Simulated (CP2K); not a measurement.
# C2H8NPSi (SMILES N/C=C/[SiH2]P): PM6

What is the energy change on altering one bond length of C2H8NPSi at PM6? 

The calculation is run with CP2K 2026.2.

**1. The structure to begin with**

The species is C2H8NPSi (13 atoms), meant as a singlet with charge 0. As SMILES, `N/C=C/[SiH2]P`. Geometry: a rough force-field guess. This is one conformer, not always the lowest.

Bond lengths: N1–C2 1.324 Å, C2–C3 1.308 Å, C3–Si4 1.846 Å, Si4–P5 2.213 Å, N1–H6 1.015 Å, N1–H7 1.061 Å, C2–H8 1.051 Å, C3–H9 1.144 Å, Si4–H10 1.547 Å, Si4–H11 1.435 Å, P5–H12 1.442 Å, P5–H13 1.472 Å. Some angles: N1–C2–C3 123.9°, C2–C3–Si4 129.7°, C3–Si4–P5 107.7°, N1–C2–H8 115.3°, C3–C2–H8 120.7°, C2–N1–H6 119.9°, C2–N1–H7 113.5°, C2–C3–H9 119.6°, Si4–C3–H9 110.6°, C3–Si4–H10 106.3°.

**2. Energy and forces at PM6**

Input file gas.inp:

```
&GLOBAL
  PROJECT gas
  RUN_TYPE ENERGY_FORCE
  PRINT_LEVEL MEDIUM
&END GLOBAL

&FORCE_EVAL
  METHOD QUICKSTEP
  &DFT
    &QS
      METHOD PM6
      EPS_DEFAULT 1.0E-10
      &SE
        &COULOMB
          CUTOFF [angstrom] 50
          RC_RANGE [angstrom] 0
        &END COULOMB
        &EXCHANGE
          CUTOFF [angstrom] 50
          RC_RANGE [angstrom] 0
        &END EXCHANGE
      &END SE
    &END QS
    &POISSON
      PERIODIC NONE
      POISSON_SOLVER ANALYTIC
    &END POISSON
    &SCF
      SCF_GUESS ATOMIC
      EPS_SCF 1.0E-06
      MAX_SCF 80
      ADDED_MOS 8
      &DIAGONALIZATION
        ALGORITHM STANDARD
      &END DIAGONALIZATION
      &MIXING
        METHOD DIRECT_P_MIXING
        ALPHA 0.4
      &END MIXING
    &END SCF
    &PRINT
      &MOMENTS
        PERIODIC F
        REFERENCE COM
        MAX_MOMENT 1
      &END MOMENTS
      &MO ON
        ENERGIES T
        OCCUPATION_NUMBERS T
        NDIGITS 6
        &EACH
          QS_SCF 0
        &END EACH
        ADD_LAST NUMERIC
      &END MO
      &HIRSHFELD OFF
      &END HIRSHFELD
    &END PRINT
  &END DFT
  &SUBSYS
    &CELL
      ABC 12.1 13 11.9
      PERIODIC NONE
    &END CELL
    &COORD
      N      4.753000     8.321800     7.722850
      C      5.013500     7.147000     7.169650
      C      6.191700     6.579800     7.181150
      Si     6.724300     4.952800     6.489350
      P      7.217300     5.258200     4.353450
      H      5.507700     8.977200     7.898450
      H      3.987400     8.862100     7.225750
      H      4.196300     6.678400     6.703150
      H      7.061900     7.093800     7.717750
      H      5.490700     4.022800     6.565850
      H      7.799000     4.359900     7.231850
      H      8.112600     6.360100     4.603250
      H      6.058600     6.095900     4.001550
    &END COORD
  &END SUBSYS
  &PRINT
    &FORCES ON
    &END FORCES
  &END PRINT
&END FORCE_EVAL
```

On the command line:

```sh
$ OMP_NUM_THREADS=1 cp2k.psmp -i gas.inp -o gas.out
```

The log of the run:

```text
CP2K| version string:                                       CP2K version 2026.2
[...]
 GLOBAL| Method name                                                        CP2K
[...]
 GLOBAL| Run type                                                   ENERGY_FORCE
[...]
                             - Atoms:                                         13
[...]
                             - Spherical basis functions:                     38
[...]
 Number of electrons:                                                         30
[...]
     1 P_Mix/Diag. 0.40E+00    0.0     0.70606912       -19.5752306010 -1.96E+01
[...]
    17 DIIS/Diag.  0.97E-07    0.0     0.00000026       -27.6768562779 -3.62E-12
  *** SCF run converged in    17 steps ***
  Core-core repulsion energy [eV]:                           1990.16461872860691
  Core Hamiltonian energy [eV]:                             -1186.63225564198660
  Two-electron integral energy [eV]:                        -3113.31584641408244
  Electronic energy [eV]:                                   -2743.29017884902760
  Total energy [eV]:                                         -753.12556012042103
  Atomic reference energy [eV]:                               749.19970578791254
  Heat of formation [kcal/mol]:                               -90.53235878874193
[...]
 SE_DIPOLE| Moment [Debye]          1.26017788      -4.13275905      -0.30024475
 SE_DIPOLE| Derivative [a.u.]       0.00000000       0.00000000       0.00000000
 ENERGY| Total FORCE_EVAL ( QS ) energy [hartree]            -27.676856277890565
 FORCES| Atomic forces [hartree/bohr]
 FORCES|   Atom     x               y               z               |f|
 FORCES|      1 -4.14715645E-02  1.09506892E-01  1.97443508E-02   1.18749693E-01
 FORCES|      2 -2.76044030E-03 -5.08242997E-02 -3.21013661E-02   6.01766331E-02
 FORCES|      3  7.87528071E-02 -2.69492225E-02  1.27609995E-02   8.42087189E-02
 FORCES|      4 -2.20023508E-02  9.72733597E-03 -8.27729430E-02   8.61979384E-02
 FORCES|      5 -2.95262503E-02 -6.38123385E-03  8.62200606E-02   9.13587350E-02
 FORCES|      6  3.14024021E-03 -3.58105218E-03  6.34020809E-03   7.92989798E-03
 FORCES|      7  9.25679802E-03 -7.78316952E-03  1.59835282E-02   2.00434331E-02
 FORCES|      8 -2.82183367E-02 -1.62530279E-02 -1.28414454E-02   3.50048306E-02
 FORCES|      9 -1.26567927E-02 -7.87712296E-03 -9.80264417E-03   1.78419534E-02
 FORCES|     10  1.54878613E-02  7.41026526E-03 -1.92809734E-03   1.72772520E-02
 FORCES|     11  1.40905035E-02 -5.29056045E-03  6.13915985E-03   1.62548947E-02
 FORCES|     12  1.48813570E-02  6.35284082E-03 -4.05618132E-03   1.66813063E-02
 FORCES|     13  1.02616818E-03 -8.05764515E-03 -3.68562976E-03   8.91978325E-03
[...]
```

It took 0.3 s on 1 thread of Arm Neoverse V1, shared host.

**3. The distorted shape, same level**

Input file job.inp:

```
&FORCE_EVAL
   METHOD QUICKSTEP
   &DFT
      CHARGE 0
      MULTIPLICITY 1
      &QS
         METHOD PM6
         EPS_DEFAULT 1.0E-10
         &SE
            &COULOMB
               CUTOFF [angstrom] 50
               RC_RANGE [angstrom] 0
            &END COULOMB
            &EXCHANGE
               CUTOFF [angstrom] 50
               RC_RANGE [angstrom] 0
            &END EXCHANGE
         &END SE
      &END QS
      &POISSON
         PERIODIC NONE
         POISSON_SOLVER ANALYTIC
      &END POISSON
      &SCF
         SCF_GUESS ATOMIC
         EPS_SCF 1.0E-06
         MAX_SCF 80
         ADDED_MOS 8
         &DIAGONALIZATION
            ALGORITHM STANDARD
         &END DIAGONALIZATION
         &MIXING
            METHOD DIRECT_P_MIXING
            ALPHA 0.4
         &END MIXING
      &END SCF
      &PRINT
         &MOMENTS
            PERIODIC F
            REFERENCE COM
            MAX_MOMENT 1
         &END MOMENTS
         &MO ON
            ENERGIES T
            OCCUPATION_NUMBERS T
            NDIGITS 6
            &EACH
               QS_SCF 0
            &END EACH
            ADD_LAST NUMERIC
         &END MO
         &HIRSHFELD OFF
         &END HIRSHFELD
      &END PRINT
   &END DFT
   &SUBSYS
      &CELL
         ABC [angstrom] 12.1 13 11.9
         PERIODIC NONE
      &END CELL
      &COORD
         N      4.753000     8.321800     7.722850
         C      5.013500     7.147000     7.169650
         C      6.191700     6.579800     7.181150
         Si     6.724300     4.952800     6.489350
         P      7.217300     5.258200     4.353450
         H      5.507700     8.977200     7.898450
         H      3.987400     8.862100     7.225750
         H      4.196300     6.678400     6.703150
         H      7.235910     7.196582     7.825051
         H      5.490700     4.022800     6.565850
         H      7.799000     4.359900     7.231850
         H      8.112600     6.360100     4.603250
         H      6.058600     6.095900     4.001550
      &END COORD
   &END SUBSYS
   &PRINT
      &FORCES ON
      &END FORCES
   &END PRINT
&END FORCE_EVAL
&GLOBAL
   PROJECT_NAME job
   RUN_TYPE ENERGY_FORCE
   PRINT_LEVEL MEDIUM
&END GLOBAL
```

On the command line:

```sh
$ OMP_NUM_THREADS=1 cp2k.psmp job.inp > job.out
```

The log of the run:

```text
CP2K| version string:                                       CP2K version 2026.2
[...]
 GLOBAL| Method name                                                        CP2K
[...]
 GLOBAL| Run type                                                   ENERGY_FORCE
[...]
                             - Atoms:                                         13
[...]
                             - Spherical basis functions:                     38
[...]
 Number of electrons:                                                         30
[...]
     1 P_Mix/Diag. 0.40E+00    0.0     0.70595937       -19.6603231766 -1.97E+01
[...]
    17 DIIS/Diag.  0.10E-06    0.0     0.00000030       -27.6510045487 -3.23E-12
  *** SCF run converged in    17 steps ***
  Core-core repulsion energy [eV]:                           1979.11530369618026
  Core Hamiltonian energy [eV]:                             -1184.31432175848067
  Two-electron integral energy [eV]:                        -3094.44616146565750
  Electronic energy [eV]:                                   -2731.53740249130942
  Total energy [eV]:                                         -752.42209879512916
  Atomic reference energy [eV]:                               749.19970578791254
  Heat of formation [kcal/mol]:                               -74.31015396367452
[...]
 SE_DIPOLE| Moment [Debye]          1.03564309      -4.22433396      -0.42678865
 SE_DIPOLE| Derivative [a.u.]       0.00000000       0.00000000       0.00000000
 ENERGY| Total FORCE_EVAL ( QS ) energy [hartree]            -27.651004548739309
 FORCES| Atomic forces [hartree/bohr]
 FORCES|   Atom     x               y               z               |f|
 FORCES|      1 -4.18319618E-02  1.10479535E-01  2.11289961E-02   1.20008646E-01
 FORCES|      2  9.92377054E-03 -5.10204204E-02 -2.90952142E-02   5.95658964E-02
 FORCES|      3  1.22336894E-01 -2.44630376E-03  3.87890348E-02   1.28362336E-01
 FORCES|      4 -2.07076884E-02  1.70244410E-02 -7.82816066E-02   8.27444855E-02
 FORCES|      5 -2.95042752E-02 -6.27784207E-03  8.61544612E-02   9.12825544E-02
 FORCES|      6  3.18746738E-03 -3.83861351E-03  5.85925742E-03   7.69583001E-03
 FORCES|      7  9.47473502E-03 -7.78184258E-03  1.58027290E-02   2.00013480E-02
 FORCES|      8 -2.76767293E-02 -1.65862964E-02 -1.28604678E-02   3.47346831E-02
 FORCES|      9 -7.05702984E-02 -3.99560509E-02 -4.38603348E-02   9.21975161E-02
 FORCES|     10  1.54239184E-02  7.60751500E-03 -1.85530518E-03   1.72977947E-02
 FORCES|     11  1.40664837E-02 -5.51240576E-03  5.97995982E-03   1.62484614E-02
 FORCES|     12  1.48478421E-02  6.35221470E-03 -4.07219180E-03   1.66550831E-02
 FORCES|     13  1.02984202E-03 -8.04393047E-03 -3.68931810E-03   8.90934678E-03
[...]
```

It took 0.28 s on 1 thread of Arm Neoverse V1, shared host.

**4. Summary of results**

Level: PM6.

```
                                                         quantity           value
                                        first shape: total energy    -27.67686 Eh
                                       first shape: dipole moment          4.33 D
                                         first shape: HOMO energy        -8.85 eV
                                         first shape: LUMO energy         0.56 eV
                                       first shape: HOMO–LUMO gap         9.41 eV
           first shape: heat of formation at this unrelaxed shape  -90.5 kcal/mol
                            first shape: largest force on an atom      6.106 eV/Å
                                    distorted shape: total energy    -27.65100 Eh
                                   distorted shape: dipole moment          4.37 D
                                     distorted shape: HOMO energy        -8.78 eV
                                     distorted shape: LUMO energy         0.59 eV
                                   distorted shape: HOMO–LUMO gap         9.38 eV
       distorted shape: heat of formation at this unrelaxed shape  -74.3 kcal/mol
                        distorted shape: largest force on an atom      6.601 eV/Å
energy change with the C3–H9 bond stretched from 1.144 to 1.373 Å        0.703 eV
```

**Reading.** With the C3–H9 bond stretched from 1.144 to 1.373 Å the energy rises by 0.70 eV (16.2 kcal/mol). The first shape isn't relaxed at this level, so the change isn't measured from a minimum. 
